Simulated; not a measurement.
# C7H6F2O: geometry at several levels, part 2 of 2

Aim: geometry at several levels, for C7H6F2O, with the cost of each level.

Gaussian bases. Earlier steps stand in the parts before.

### Step 5. Relaxation, LDA/def2-SVP

Input file input.yaml:

```yaml
crystal:
  periodic: [false, false, false]
  atoms:
    - { symbol: O, position_ang: [-2.44480545, -0.93070003, 0.82913087] }
    - { symbol: C, position_ang: [-1.9289587, 0.16370058, 0.09967501] }
    - { symbol: C, position_ang: [-0.41698288, 0.15126538, -0.02821075] }
    - { symbol: C, position_ang: [0.25765671, -0.96063937, -0.55940844] }
    - { symbol: F, position_ang: [-0.49959271, -2.01732327, -0.95782108] }
    - { symbol: C, position_ang: [1.64524468, -1.03749935, -0.69275662] }
    - { symbol: C, position_ang: [2.4119534, 0.0629941, -0.27697612] }
    - { symbol: C, position_ang: [1.79518928, 1.20243191, 0.25862659] }
    - { symbol: C, position_ang: [0.39904882, 1.22380461, 0.37228681] }
    - { symbol: F, position_ang: [-0.19145378, 2.32234117, 0.88314142] }
    - { symbol: H, position_ang: [-2.19439054, -1.73421495, 0.33545762] }
    - { symbol: H, position_ang: [-2.23220999, 1.08470972, 0.63417031] }
    - { symbol: H, position_ang: [-2.36948718, 0.23170181, -0.92799343] }
    - { symbol: H, position_ang: [2.1003319, -1.94423451, -1.11474503] }
    - { symbol: H, position_ang: [3.50760295, 0.03011888, -0.37171483] }
    - { symbol: H, position_ang: [2.37287349, 2.07592332, 0.59185765] }
basis:
  gaussian: { orbitals: def2-SVP }
hamiltonian:
  xc: lda
relax:
  f_tol: 0.004
  max_steps: 150
```

Started as:

```sh
$ dft run input.yaml --threads 4 --pin off --max-ram 10240MiB --backend cpu --events-out ev --progress --plain --runs-dir out
```

The log of the run, cut to the lines that bear on the results:

```text
Warning: RAYON_NUM_THREADS=4 ignored (pool sized by the plan → 4); use --threads N
[...]
Functional definition: SPW92
[...]
1893 factors; their error is unknown
[...]
mean field -14709.88482828 eV, -540.5782967214 hartree, gradient 4.6e-5 eV, S^2 0.000000; 0 other end points of the search recorded, 0 dependent functions left out
[...]
reference -14709.88485972 eV, -540.5782978765 hartree; 37, 37 occupied and 133, 133 virtual orbitals, 1893 factors
relax step   1: F+E_penalty+E_count = -14709.88482828 eV  Δ(F+E_penalty+E_count) = +0.000e0 eV  max|allowed force component| = 7.359e-1 eV/Å  Δτ_max = 0.0000 Å  (31 SCF iters, accepted)
[...]
relax step   7: F+E_penalty+E_count = -14709.94431347 eV  Δ(F+E_penalty+E_count) = -1.470e-4 eV  max|allowed force component| = 9.982e-3 eV/Å  Δτ_max = 0.0134 Å  (31 SCF iters, accepted)
[...]
Atom 6 at     2.385623     0.059754    -0.276810 Å, force    -0.001154     0.000634    -0.003374 eV/Å
Atom 7 at     1.774924     1.201772     0.234964 Å, force     0.000053     0.002371    -0.003010 eV/Å
Atom 8 at     0.389850     1.226071     0.355563 Å, force     0.000996    -0.002820     0.002636 eV/Å
Atom 9 at    -0.198819     2.313261     0.840165 Å, force    -0.000382     0.000686    -0.001401 eV/Å
Atom 10 at    -2.114407    -1.740194     0.220508 Å, force    -0.001451     0.002734     0.002400 eV/Å
Atom 11 at    -2.197896     1.049417     0.728058 Å, force     0.000087     0.001264    -0.000317 eV/Å
Atom 12 at    -2.350452     0.337502    -0.900568 Å, force     0.000132    -0.000097     0.001879 eV/Å
Atom 13 at     2.074705    -1.960913    -1.068680 Å, force    -0.000224    -0.000568     0.000904 eV/Å
Atom 14 at     3.483252     0.025679    -0.377396 Å, force     0.000165    -0.000078     0.000001 eV/Å
Atom 15 at     2.353115     2.086238     0.547758 Å, force    -0.000063    -0.001468     0.002912 eV/Å
Dipole moment:     0.427685    -0.025976    -0.270194 e Å
```

Wall time 14 s (4 threads of Arm Neoverse V2, shared host); peak memory 0.25 GiB.

Relaxation path:

| step | energy from step 1 (eV) | largest force component (eV/Å) |
| --- | --- | --- |
| 1 | 0.0000 | 0.7359 |
| 2 | -0.0496 | 0.3449 |
| 3 | -0.0576 | 0.0573 |
| 4 | -0.0583 | 0.0388 |
| 5 | -0.0588 | 0.0706 |
| 6 | -0.0593 | 0.0288 |
| 7 | -0.0595 | 0.0100 |
| 8 | -0.0595 | 0.0036 |

Step 1 is the start.

Before: Bond lengths (14 of 16 bonds, heavy atoms first): O1–C2 1.413 Å, C2–C3 1.517 Å, C3–C4 1.405 Å, C4–F5 1.360 Å, C4–C6 1.396 Å, C6–C7 1.404 Å, C7–C8 1.402 Å, C3–C9 1.406 Å, C8–C9 1.401 Å, C9–F10 1.348 Å, O1–H11 0.976 Å, C2–H12 1.107 Å, C2–H13 1.120 Å, C6–H14 1.099 Å. Angles (14 of 25 angles, heavy atoms first): O1–C2–C3 113.6°, C2–C3–C4 121.1°, C2–C3–C9 123.2°, C4–C3–C9 115.6°, C3–C4–F5 117.3°, C3–C4–C6 123.8°, F5–C4–C6 118.9°, C4–C6–C7 118.1°, C6–C7–C8 120.7°, C7–C8–C9 118.8°, C3–C9–C8 122.9°, C3–C9–F10 118.4°, C8–C9–F10 118.7°, O1–C2–H12 107.2°.

After: Bond lengths (14 of 16 bonds, heavy atoms first): O1–C2 1.390 Å, C2–C3 1.499 Å, C3–C4 1.393 Å, C4–F5 1.342 Å, C4–C6 1.386 Å, C6–C7 1.394 Å, C7–C8 1.393 Å, C3–C9 1.395 Å, C8–C9 1.391 Å, C9–F10 1.328 Å, O1–H11 0.978 Å, C2–H12 1.112 Å, C2–H13 1.125 Å, C6–H14 1.102 Å. Angles (14 of 25 angles, heavy atoms first): O1–C2–C3 113.5°, C2–C3–C4 120.9°, C2–C3–C9 123.0°, C4–C3–C9 116.0°, C3–C4–F5 117.2°, C3–C4–C6 123.6°, F5–C4–C6 119.2°, C4–C6–C7 118.1°, C6–C7–C8 120.6°, C7–C8–C9 118.9°, C3–C9–C8 122.7°, C3–C9–F10 118.2°, C8–C9–F10 119.2°, O1–C2–H12 108.1°.

### Step 6. Relaxation, PBE-D4/def2-SVP

Edit input.yaml of step 5 so:

```diff
@@ -22,3 +22,4 @@
 hamiltonian:
-  xc: lda
+  xc: pbe
+  dispersion: d4
 relax:
```

Started as:

```sh
$ dft run input.yaml --threads 4 --pin off --max-ram 10240MiB --backend cpu --events-out ev --progress --plain --runs-dir out
```

The log of the run, cut to the lines that bear on the results:

```text
Warning: RAYON_NUM_THREADS=4 ignored (pool sized by the plan → 4); use --threads N
[...]
Functional definition: PBE
[...]
1893 factors; their error is unknown
[...]
mean field -14809.54171941 eV, -544.2406199202 hartree, gradient 4.6e-5 eV, S^2 0.000000; 0 other end points of the search recorded, 0 dependent functions left out
[...]
reference -14809.54175291 eV, -544.2406211515 hartree; 37, 37 occupied and 133, 133 virtual orbitals, 1893 factors
relax step   1: F+E_penalty+E_count = -14809.98443213 eV  Δ(F+E_penalty+E_count) = +0.000e0 eV  max|allowed force component| = 2.621e-2 eV/Å  Δτ_max = 0.0000 Å  (32 SCF iters, accepted)
[...]
relax step   5: F+E_penalty+E_count = -14809.98490228 eV  Δ(F+E_penalty+E_count) = -4.830e-5 eV  max|allowed force component| = 6.688e-3 eV/Å  Δτ_max = 0.0015 Å  (34 SCF iters, accepted)
[...]
Atom 6 at     2.411656     0.062162    -0.275198 Å, force    -0.001302     0.001083    -0.000475 eV/Å
Atom 7 at     1.795158     1.197839     0.268250 Å, force    -0.000058    -0.000835    -0.001107 eV/Å
Atom 8 at     0.398777     1.221440     0.377113 Å, force    -0.000899    -0.000657     0.002592 eV/Å
Atom 9 at    -0.190654     2.316695     0.895809 Å, force     0.000315    -0.000081    -0.000981 eV/Å
Atom 10 at    -2.191872    -1.729781     0.383462 Å, force     0.000474     0.001035    -0.000306 eV/Å
Atom 11 at    -2.239257     1.097370     0.594918 Å, force     0.000199     0.000504     0.000104 eV/Å
Atom 12 at    -2.370310     0.191105    -0.938384 Å, force    -0.000268    -0.000138    -0.000684 eV/Å
Atom 13 at     2.099776    -1.936936    -1.130329 Å, force     0.000509    -0.000612    -0.000403 eV/Å
Atom 14 at     3.507266     0.027845    -0.365938 Å, force     0.001001    -0.000183     0.000368 eV/Å
Atom 15 at     2.373803     2.066248     0.612022 Å, force     0.000568     0.000763     0.000273 eV/Å
Dipole moment:     0.395824    -0.051628    -0.270106 e Å
```

It took 18 s on 4 threads of Arm Neoverse V2, shared host; peak memory 0.26 GiB.

Step by step:

| step | energy from step 1 (eV) | largest force component (eV/Å) |
| --- | --- | --- |
| 1 | 0.0000 | 0.0262 |
| 2 | -0.0001 | 0.0132 |
| 3 | -0.0004 | 0.0249 |
| 4 | -0.0004 | 0.0205 |
| 5 | -0.0005 | 0.0067 |
| 6 | -0.0005 | 0.0027 |

Step 1 is the start.

Before: Bond lengths (14 of 16 bonds, heavy atoms first): O1–C2 1.413 Å, C2–C3 1.517 Å, C3–C4 1.405 Å, C4–F5 1.360 Å, C4–C6 1.396 Å, C6–C7 1.404 Å, C7–C8 1.402 Å, C3–C9 1.406 Å, C8–C9 1.401 Å, C9–F10 1.348 Å, O1–H11 0.976 Å, C2–H12 1.107 Å, C2–H13 1.120 Å, C6–H14 1.099 Å. Angles (14 of 25 angles, heavy atoms first): O1–C2–C3 113.6°, C2–C3–C4 121.1°, C2–C3–C9 123.2°, C4–C3–C9 115.6°, C3–C4–F5 117.3°, C3–C4–C6 123.8°, F5–C4–C6 118.9°, C4–C6–C7 118.1°, C6–C7–C8 120.7°, C7–C8–C9 118.8°, C3–C9–C8 122.9°, C3–C9–F10 118.4°, C8–C9–F10 118.7°, O1–C2–H12 107.2°.

After: Bond lengths (14 of 16 bonds, heavy atoms first): O1–C2 1.414 Å, C2–C3 1.517 Å, C3–C4 1.405 Å, C4–F5 1.359 Å, C4–C6 1.396 Å, C6–C7 1.404 Å, C7–C8 1.402 Å, C3–C9 1.406 Å, C8–C9 1.401 Å, C9–F10 1.348 Å, O1–H11 0.976 Å, C2–H12 1.107 Å, C2–H13 1.119 Å, C6–H14 1.099 Å. Angles (14 of 25 angles, heavy atoms first): O1–C2–C3 113.5°, C2–C3–C4 120.9°, C2–C3–C9 123.4°, C4–C3–C9 115.7°, C3–C4–F5 117.2°, C3–C4–C6 123.8°, F5–C4–C6 118.9°, C4–C6–C7 118.1°, C6–C7–C8 120.6°, C7–C8–C9 118.8°, C3–C9–C8 122.9°, C3–C9–F10 118.4°, C8–C9–F10 118.7°, O1–C2–H12 107.1°.

### Step 7. The levels compared

```
          level  O1–C2 (Å)  C2–C3 (Å)  C3–C4 (Å)  rotational constants (MHz)  dipole (D)  CPU time
      HF/STO-3G     1.4348     1.5367     1.3971        1745.5, 1350, 786.45        2.28      34 s
      HF/6-31G*     1.3994     1.5154     1.3844          1749, 1392, 809.28        2.93   1.7 min
   LDA/def2-SVP     1.3904     1.4986     1.3932      1777.6, 1376.9, 801.41        2.43      53 s
PBE-D4/def2-SVP     1.4137     1.5170     1.4047      1712.1, 1357.8, 788.31        2.32      68 s
```

Constants are for the commonest isotopes at the equilibrium geometry; times are CPU times of the relaxations.

### Step 8. What came out

What follows sums up all 2 parts.

| quantity | value |
| --- | --- |
| O1–C2 at PBE-D4/def2-SVP | 1.414 Å |
| C2–C3 at PBE-D4/def2-SVP | 1.517 Å |
| C3–C4 at PBE-D4/def2-SVP | 1.405 Å |

What this shows: The O–C distance spreads over 0.044 Å, from LDA/def2-SVP (shortest) to HF/STO-3G.
